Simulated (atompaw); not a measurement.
**A PAW (atompaw) potential for Pr, from input to tests**

Do these settings give a usable potential? It is generated, then checked for scattering, ghosts and hardness.

Program: atompaw 4.2.0.5. Reference atom: PBE, scalar-relativistic, spherical and spin-unpolarised. All values are calculated.

10 further runs of the same task are left out: 2 that didn't finish, 8 set aside as unsound or not needed.

**1. The atom and the settings**

The settings as typed:

- element: praseodymium (Pr, Z = 59)
- type: PAW
- frozen core: [Kr] 4d10
- valence charge: 13
- reference configuration: 4f3 5s2 5p6 5d0 6s2 6p0
- partial waves: 5s (bound): rc 2.18 bohr; 6s (bound): rc 2.90 bohr; 5p (bound): rc 2.30 bohr; 6p (bound, empty): rc 3.00 bohr; 5d (bound, empty): rc 3.00 bohr; 5d channel at 0.55 Ry: rc 3.00 bohr; 4f (bound): rc 1.60 bohr; 4f channel at 2.7 Ry: rc 1.60 bohr
- local potential: bessel scheme, radius 2.45 bohr
- core correction: smooth core density matched at 2.30 bohr
- augmentation charge: besselshape compensation charge, radius 2.60 bohr; PAW radius 3.00 bohr; waves and projectors: custom polynom vanderbiltortho

The outer shells as boxes (Hund's rule for the drawing; the calculation is spin-unpolarised):

```
[Kr] core
4d [↑↓][↑↓][↑↓][↑↓][↑↓]
4f [↑ ][↑ ][↑ ][  ][  ][  ][  ]
5s [↑↓]
5p [↑↓][↑↓][↑↓]
5d [  ][  ][  ][  ][  ]
6s [↑↓]
6p [  ][  ][  ]
```

The nodes and maxima of the atom's own shells, from an earlier all-electron run, set the scale for the radii.

All-electron outer shells of the reference configuration (PBE, scalar-relativistic, ld1.x):

| shell | level (eV) | outermost node (bohr) | outermost maximum (bohr) |
| --- | --- | --- | --- |
| 4p | -215.23 | 0.32 | 0.60 |
| 4d | -110.50 | 0.30 | 0.64 |
| 5s | -39.03 | 0.74 | 1.35 |
| 5p | -21.47 | 0.79 | 1.53 |
| 6s | -3.46 | 1.81 | 3.85 |
| 5d | -2.02 | 0.91 | 2.28 |
| 4f | -1.25 | – | 0.69 |
| 6p | -1.24 | 2.18 | 5.13 |

**2. The generation run**

Input file Pr.input:

```
Pr 59
GGA-PBE scalarrelativistic loggrid 2001 logderivrange -5 5 251
6 6 5 4 0 0
6 1 0
5 2 0
4 3 3
0 0 0
c
c
c
c
v
v
c
c
c
v
v
c
c
v
v
3
3.00 2.60 2.45 2.30
n
n
y
0.55
n
y
2.7
n
custom polynom vanderbiltortho besselshape
bessel
2.18
2.90
2.30
3.00
3.00
3.00
1.60
1.60
PWSCFOUT
UPFDX 0.0125d0 UPFXMIN -7.d0 UPFZMESH 59.d0
END
```

On the command line:

```bash
$ atompaw < Pr.input > Pr.log
```

What the program wrote to the file Pr (summary file):

```text
 Completed calculations for Pr (AE)

 Exchange-correlation type: GGA, Perdew-Burke-Ernzerhof

 Radial integration grid is logarithmic 
 r0 =   1.1407368E-04 h =   6.7303470E-03   n =      2001 rmax =   8.0000000E+01

 Scalar relativistic calculation

 AEatom converged in  99 iterations
   nz     =  59.00
   delta  =       6.109333534548E-16

 All Electron Orbital energies:         
  n  l      occupancy      energy
  1  0      2.0000000E+00 -3.0735353E+03
  2  0      2.0000000E+00 -4.9445354E+02
  3  0      2.0000000E+00 -1.0667456E+02
  4  0      2.0000000E+00 -2.1203752E+01
  5  0      2.0000000E+00 -2.8685294E+00
  6  0      2.0000000E+00 -2.5449263E-01
  2  1      6.0000000E+00 -4.4240115E+02
  3  1      6.0000000E+00 -9.0190766E+01
  4  1      6.0000000E+00 -1.5819602E+01
  5  1      6.0000000E+00 -1.5783161E+00
  6  1      0.0000000E+00 -9.1525607E-02
  3  2      1.0000000E+01 -6.7059489E+01
  4  2      1.0000000E+01 -8.1220827E+00
  5  2      0.0000000E+00 -1.4878153E-01
  4  3      3.0000000E+00 -9.2037858E-02

 Total energy
   Total                    :   -18474.66115849297057

 ---
 Completed calculations for Pr (SC)

 Exchange-correlation type: GGA, Perdew-Burke-Ernzerhof

 Radial integration grid is logarithmic 
 r0 =   1.1407368E-04 h =   6.7303470E-03   n =      2001 rmax =   8.0000000E+01

 Scalar relativistic calculation

 SCatom converged in   4 iterations
   nz     =  59.00
   delta  =       1.734892201675E-15

 Valence Electron Orbital energies:         
  n  l      occupancy      energy
   5  0      2.0000000E+00 -2.8685294E+00
   6  0      2.0000000E+00 -2.5449263E-01
   5  1      6.0000000E+00 -1.5783161E+00
   6  1      0.0000000E+00 -9.1525607E-02
   5  2      0.0000000E+00 -1.4878153E-01
   4  3      3.0000000E+00 -9.2037860E-02

 Total energy
   Total                    :   -18474.66115850120696
   Valence                  :     -507.89335645027700

 PAW parameters: 
       lmax =            3
         rc =    3.0171456802732606     
        irc =         1514
   rc_shape =    2.6018886280321869     
    rc_vloc =    2.4654944487451083     
    rc_core =    2.3050115413727852     
   Vloc: truncated form - Vps(r)=A.sin(qr)/r for r<rc
   Projector type: polynomial pseudization + Vanderbilt ortho.
   Bessel compensation charge shape zeroed at   2.6019E+00

 Number of basis functions     8
 No.   n  nodes  l      Energy         Cp coeff         Occ
  1    5    4    0   -0.2868529E+01 -0.2685106E+00  0.2000000E+01
  2    6    5    0   -0.2544926E+00  0.2533227E+02  0.2000000E+01
  3    5    3    1   -0.1578316E+01  0.9869585E+00  0.6000000E+01
  4    6    4    1   -0.9152561E-01  0.8932237E+02  0.0000000E+00
  5    5    2    2   -0.1487815E+00  0.4405564E+03  0.0000000E+00
  6  999    3    2    0.5500000E+00  0.3436124E+01  0.0000000E+00
  7    4    0    3   -0.9203786E-01 -0.3501145E+00  0.3000000E+01
  8  999    1    3    0.2700000E+01 -0.4945801E+00  0.0000000E+00

 Eigenvalues of overlap operator (in the basis of projectors):
    1        3.91298540E-02
    2        4.22254613E-01
    3        6.96982470E-01
    4        8.72616901E-01
    5        3.03707619E+01
    6        3.15651772E+01
    7        2.55744590E+02
    8        7.01457498E+02

 Orbital leakage outside PAW augmentation regions
   orb  is_core?  %out_of_sphere
   1 0    T           0.00
   2 0    T          -0.00
   3 0    T          -0.00
   4 0    T           0.00
   5 0    F           0.89
   6 0    F          84.78
   2 1    T           0.00
   3 1    T           0.00
   4 1    T           0.00
   5 1    F           4.08
   6 1    F          95.67
   3 2    T           0.00
   4 2    T           0.00
   5 2    F          49.07
   4 3    F           3.82

 Summary of PAW energies
   Total valence energy     :   -507.89335410354522
   Smooth energy            :     47.83960686448754
   One center               :   -555.73296096803278
   Smooth kinetic           :     29.08413856921470
   Vloc energy              :     19.85775552614855
   Smooth exch-corr         :    -11.82263993384845
   One-center xc            :   -419.68016453665837
```

Run time: 71 s. Hardware: 1 thread, shared host.

Partial waves on a coarse radial grid (AE all-electron, PS pseudo):

| r (bohr) | 6p AE | 6p PS |
| --- | --- | --- |
| 0.115 | -0.0140 | -0.0018 |
| 0.231 | -0.0612 | -0.0070 |
| 0.346 | 0.0328 | -0.0153 |
| 0.462 | 0.0999 | -0.0262 |
| 0.577 | 0.0967 | -0.0390 |
| 0.692 | 0.0471 | -0.0528 |
| 0.808 | -0.0193 | -0.0669 |
| 0.923 | -0.0816 | -0.0801 |
| 1.038 | -0.1308 | -0.0915 |
| 1.154 | -0.1639 | -0.1003 |
| 1.269 | -0.1806 | -0.1055 |
| 1.385 | -0.1832 | -0.1066 |
| 1.500 | -0.1741 | -0.1031 |
| 1.615 | -0.1557 | -0.0947 |
| 1.731 | -0.1303 | -0.0812 |
| 1.846 | -0.1003 | -0.0632 |
| 1.962 | -0.0669 | -0.0407 |
| 2.077 | -0.0319 | -0.0147 |
| 2.192 | 0.0038 | 0.0141 |
| 2.308 | 0.0398 | 0.0453 |
| 2.423 | 0.0748 | 0.0774 |
| 2.538 | 0.1087 | 0.1097 |
| 2.654 | 0.1415 | 0.1418 |
| 2.769 | 0.1725 | 0.1725 |
| 2.885 | 0.2020 | 0.2020 |
| 3.000 | 0.2296 | 0.2296 |

**3. Logarithmic derivatives**

Taken from the files of the generation run. The phase is arctan(r·u′/u) with u = r·R, unwrapped, with energies in Ry. A pole is an energy at which the radial function vanishes at the test radius. The pseudo phase is shifted by a multiple of π to meet the all-electron one at the reference energy. Levels narrower than the energy grid can be missing from the poles. The last column is the largest difference on the grid between −1 and +1 Ry.

```tsv
channel	radius (bohr)	reference (Ry)	poles AE	poles PS	window around the reference with phases within 0.05 rad (Ry)	largest difference near zero (rad)
s	3.02	-0.25	-2.79, 2.77	-2.79, 2.62	below 3.9	0.006
p	3.02	-0.09	-1.36, 3.99	-1.36, 3.97	the whole range	0.000
d	3.02	-0.15	0.71	0.71	the whole range	0.000
f	3.02	-0.09	-0.02, 3.34	-0.02, 3.34	the whole range	0.009
```

Phases (rad) along the scan:

| E (Ry) | f AE | f PS | s AE | s PS |
| --- | --- | --- | --- | --- |
| -5.00 | 1.430 | 1.430 | 1.402 | 1.402 |
| -4.52 | 1.423 | 1.423 | 1.388 | 1.388 |
| -4.04 | 1.416 | 1.416 | 1.369 | 1.369 |
| -3.56 | 1.407 | 1.407 | 1.333 | 1.333 |
| -3.08 | 1.397 | 1.397 | 1.144 | 1.144 |
| -2.60 | 1.384 | 1.384 | -1.697 | -1.697 |
| -2.12 | 1.367 | 1.368 | -1.781 | -1.781 |
| -1.64 | 1.346 | 1.346 | -1.836 | -1.836 |
| -1.16 | 1.314 | 1.315 | -1.907 | -1.907 |
| -0.68 | 1.257 | 1.258 | -2.030 | -2.031 |
| -0.20 | 0.871 | 0.874 | -2.324 | -2.324 |
| 0.28 | -1.867 | -1.865 | -3.232 | -3.235 |
| 0.76 | -2.070 | -2.064 | -4.158 | -4.164 |
| 1.24 | -2.572 | -2.555 | -4.458 | -4.465 |
| 1.72 | -3.860 | -3.847 | -4.585 | -4.592 |
| 2.20 | -4.413 | -4.412 | -4.656 | -4.665 |
| 2.68 | -4.593 | -4.593 | -4.705 | -4.718 |
| 3.16 | -4.686 | -4.686 | -4.745 | -4.765 |
| 3.64 | -4.753 | -4.750 | -4.781 | -4.816 |
| 4.12 | -4.815 | -4.808 | -4.821 | -4.889 |
| 4.60 | -4.894 | -4.875 | -4.869 | -5.044 |

**4. Cutoff and ghost test in a Bessel basis**

This step uses the generator's waves and projectors in a separate script. Basis: spherical Bessel functions vanishing at 20 bohr, q² up to the cutoff; potential fixed at the reference.

All-electron valence levels (Ry): 5s -2.8685, 6s -0.2545, 5p -1.5783, 6p -0.0915, 5d -0.1488, 4f -0.0920. The lowest levels of each channel (Ry) by cutoff; the last column sums, over occupied levels, occupation times the distance from the level at 400 Ry. A positive value at high cutoff is not a bound level.

| cutoff (Ry) | s #1 | s #2 | p #1 | p #2 | d #1 | f #1 | Σ f·Δε (mRy) |
| --- | --- | --- | --- | --- | --- | --- | --- |
| 8 | -2.8666 | -0.2543 | -1.5337 | -0.0913 | -0.1472 | 0.0876 | 810.6 |
| 18 | -2.8685 | -0.2545 | -1.5779 | -0.0915 | -0.1488 | 0.0875 | 541.1 |
| 30 | -2.8685 | -0.2545 | -1.5783 | -0.0915 | -0.1488 | 0.0330 | 375.3 |
| 50 | -2.8685 | -0.2545 | -1.5783 | -0.0915 | -0.1488 | -0.0883 | 11.4 |
| 60 | -2.8685 | -0.2545 | -1.5783 | -0.0915 | -0.1488 | -0.0888 | 9.7 |
| 70 | -2.8685 | -0.2545 | -1.5783 | -0.0915 | -0.1488 | -0.0906 | 4.2 |
| 90 | -2.8685 | -0.2545 | -1.5783 | -0.0915 | -0.1488 | -0.0918 | 0.8 |
| 110 | -2.8685 | -0.2545 | -1.5783 | -0.0915 | -0.1488 | -0.0919 | 0.4 |
| 400 | -2.8685 | -0.2545 | -1.5783 | -0.0915 | -0.1488 | -0.0920 | 0.0 |

The sum stays within 10 mRy from 60 Ry and within 1 mRy from 90 Ry. The sum leaves out empty levels, which can need more. Ghost test: no level below the all-electron spectrum of its channel (s, p, d, f tested).

**5. What came out**

| quantity | value |
| --- | --- |
| cutoffs for 10 and 1 mRy, occupied levels | 60 Ry and 90 Ry |
| bound ghosts | none found |
| largest phase difference near zero energy, channels read | 0.009 rad |
| lowest eigenvalue of the overlap (Bessel basis) | 0.613 (s) |
| share of valence orbitals outside the PAW sphere | 5s 1 %, 6s 85 %, 5p 4 %, 6p 96 %, 5d 49 %, 4f 4 % |
| UPF file | written |

**Reading.** By its cutoff, 60 Ry for the looser tolerance, it is of middling hardness. The slowest occupied level is 4f: taken alone it needs 80 Ry to come within 1 mRy, against 15 Ry for 5p. No bound ghost shows below the valence levels. Near zero energy the phases of the channels with partial waves agree within 0.009 rad. All of this concerns the isolated atom, not yet a solid.
